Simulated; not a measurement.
**C2H2Cl2Si (SMILES C#C[SiH](Cl)Cl) at HF/STO-3G**

What is the electronic atomisation energy of C2H2Cl2Si at HF/STO-3G? 

Program for the calculation: unnamed code.

63 further runs of the same task are left out: 1 that didn't finish, 62 set aside as unsound or not needed.

### 1 Starting point

C2H2Cl2Si: 7 atoms, total charge 0, spin state singlet. As SMILES, `C#C[SiH](Cl)Cl`. The shape is that of a PBE0-D4/def2-TZVP optimisation.

Bond lengths: C1–C2 1.205 Å, C2–Si3 1.807 Å, Si3–Cl4 2.037 Å, Si3–Cl5 2.037 Å, C1–H6 1.066 Å, Si3–H7 1.472 Å. Angles: C1–C2–Si3 179.1°, C2–Si3–Cl4 109.2°, C2–Si3–Cl5 109.2°, Cl4–Si3–Cl5 109.6°, C2–C1–H6 179.8°, C2–Si3–H7 111.4°, Cl4–Si3–H7 108.7°, Cl5–Si3–H7 108.7°.

### 2 A single-point energy at HF/STO-3G

job.yaml

```yaml
crystal:
  periodic: [false, false, false]
  atoms:
    - {symbol: C, position_ang: [0.222100, -0.669300, 1.881600]}
    - {symbol: C, position_ang: [0.127700, -0.285200, 0.743200]}
    - {symbol: Si, position_ang: [0.012700, 0.282700, -0.968900]}
    - {symbol: Cl, position_ang: [-1.510600, -0.698400, -1.899200]}
    - {symbol: Cl, position_ang: [-0.353700, 2.286200, -0.986900]}
    - {symbol: H, position_ang: [0.302500, -1.008200, 2.889500]}
    - {symbol: H, position_ang: [1.260700, 0.024000, -1.705100]}
basis:
  gaussian:
    orbitals: STO-3G
total_charge: 0
hamiltonian:
  xc: hf
accuracy: high
output: {orbitals: {seedname: orbitals}}
```

On the command line:

```bash
$ dft run job.yaml --threads 1 --pin off --max-ram 3480MiB --events-out events.jsonl --progress --plain --runs-dir runs
```

Standard output:

```text
Warning: RAYON_NUM_THREADS=1 ignored (pool sized by the plan → 1); use --threads N
Functional definition: HF
  name "HF"
  exchange = exact_x
  correlation = 0
769 factors; integrals over basis functions are off by at most 2.2e-8 eV
mean field evaluation 1: about -34577.0223 eV, gradient 2.3e1 eV
mean field evaluation 2: about -34577.0537 eV, gradient 2.3e1 eV
mean field evaluation 4: about -34579.3929 eV, gradient 3.7e0 eV
mean field evaluation 8: about -34579.4290 eV, gradient 2.5e-5 eV
mean field -34579.42903423 eV, -1270.7705782290 hartree, gradient 1.8e-8 eV, S^2 0.000000; 0 other end points of the search recorded, 0 dependent functions left out
reference -34579.42903423 eV, -1270.7705782290 hartree; 31, 31 occupied and 8, 8 virtual orbitals, 769 factors
Total energy: -34579.42903423 eV, -1270.7705782290 hartree
```

Wall time 0.44 s (1 thread of Arm Neoverse V2, shared host).

### 3 The C atom, same level

input.yaml

```yaml
basis:
  gaussian:
    orbitals: STO-3G
crystal:
  periodic: [false, false, false]
  atoms:
    - {symbol: C, position_ang: [0.000000, 0.000000, 0.000000]}
hamiltonian:
  xc: hf
accuracy: high
magnetization:
  spin_polarized: true
  initial_magnetization: 2
```

On the command line:

```bash
$ dft run input.yaml --threads 1 --pin off --max-ram 3480MiB --events-out events.jsonl --progress --plain --runs-dir runs
```

Standard output:

```text
Warning: RAYON_NUM_THREADS=1 ignored (pool sized by the plan → 1); use --threads N
[... 4 set-up lines as earlier in the session ...]
15 factors; integrals over basis functions are off by at most 9.8e-10 eV
mean field evaluation 1: about -1012.2198 eV, gradient 0.0e0 eV
mean field evaluation 2: about -1012.2198 eV, gradient 0.0e0 eV
mean field -1012.21982732 eV, -37.1983925466 hartree, gradient 0.0e0 eV, S^2 2.000000; 2 other end points of the search recorded, 0 dependent functions left out
reference -1012.21982732 eV, -37.1983925466 hartree; 4, 2 occupied and 1, 3 virtual orbitals, 15 factors
Total energy: -1012.21982732 eV, -37.1983925466 hartree
```

It took 0.02 s on 1 thread of Arm Neoverse V2, shared host.

### 4 The Cl atom at the same level

run.yaml

```yaml
basis:
  gaussian: {orbitals: STO-3G}
crystal:
  periodic: [false, false, false]
  atoms:
    - symbol: Cl
      position_ang: [0.000000, 0.000000, 0.000000]
accuracy: high
hamiltonian: {xc: hf}
magnetization: {spin_polarized: true, initial_magnetization: 1}
```

On the command line:

```bash
$ dft run run.yaml --threads 1 --pin off --max-ram 3480MiB --events-out events.jsonl --progress --plain --runs-dir runs
```

Standard output:

```text
Warning: RAYON_NUM_THREADS=1 ignored (pool sized by the plan → 1); use --threads N
[... 4 set-up lines as earlier in the session ...]
42 factors; integrals over basis functions are off by at most 4.6e-9 eV
mean field evaluation 1: about -12368.7208 eV, gradient 7.8e-1 eV
mean field evaluation 2: about -12368.7224 eV, gradient 7.8e-1 eV
mean field evaluation 4: about -12368.7232 eV, gradient 3.4e-6 eV
mean field evaluation 8: about -12368.7232 eV, gradient 9.1e-2 eV
mean field evaluation 16: about -12368.7232 eV, gradient 7.6e-14 eV
mean field -12368.72316544 eV, -454.5421925083 hartree, gradient 1.9e-13 eV, S^2 0.750000; 3 other end points of the search recorded, 0 dependent functions left out
reference -12368.72316544 eV, -454.5421925083 hartree; 9, 8 occupied and 0, 1 virtual orbitals, 42 factors
Total energy: -12368.72316544 eV, -454.5421925083 hartree
```

It took 0.04 s on 1 thread of Arm Neoverse V2, shared host.

### 5 The H atom, same level

run.yaml

```yaml
crystal:
  periodic: [false, false, false]
  atoms:
    - {symbol: H, position_ang: [0.000000, 0.000000, 0.000000]}
basis:
  gaussian:
    orbitals: STO-3G
magnetization:
  spin_polarized: true
  initial_magnetization: 1
hamiltonian:
  xc: hf
accuracy: high
```

Run the same way, it converges to -0.46658 Eh (log not shown).

### 6 The Si atom

in.yaml

```yaml
crystal:
  periodic: [false, false, false]
  atoms:
    - {symbol: Si, position_ang: [0.000000, 0.000000, 0.000000]}
basis:
  gaussian:
    orbitals: STO-3G
magnetization:
  spin_polarized: true
  initial_magnetization: 2
accuracy: high
hamiltonian:
  xc: hf
```

Run the same way, it converges to -285.46622 Eh (log not shown).

### 7 Outcome

Level: HF/STO-3G.

| quantity | value |
| --- | --- |
| molecule: total energy | -1270.77058 Eh |
| molecule: HOMO energy | -10.03 eV |
| molecule: LUMO energy | 7.35 eV |
| molecule: HOMO–LUMO gap | 17.37 eV |
| C atom: total energy | -37.19839 Eh |
| C atom: ⟨S²⟩ | 2.000 |
| Cl atom: total energy | -454.54219 Eh |
| Cl atom: ⟨S²⟩ | 0.750 |
| H atom: total energy | -0.46658 Eh |
| H atom: ⟨S²⟩ | 0.750 |
| Si atom: total energy | -285.46622 Eh |
| Si atom: ⟨S²⟩ | 2.000 |
| electronic atomisation energy | 24.219 eV |

In words: Taking the molecule apart into free atoms costs 24.22 eV (559 kcal/mol), before zero-point energy and without spin-orbit coupling. Hartree–Fock lacks the correlation of the bonding pairs, which as a rule makes this value much too low; in minimal bases other errors can mask that. In a minimal basis such a difference can be off by several eV, whatever the method.
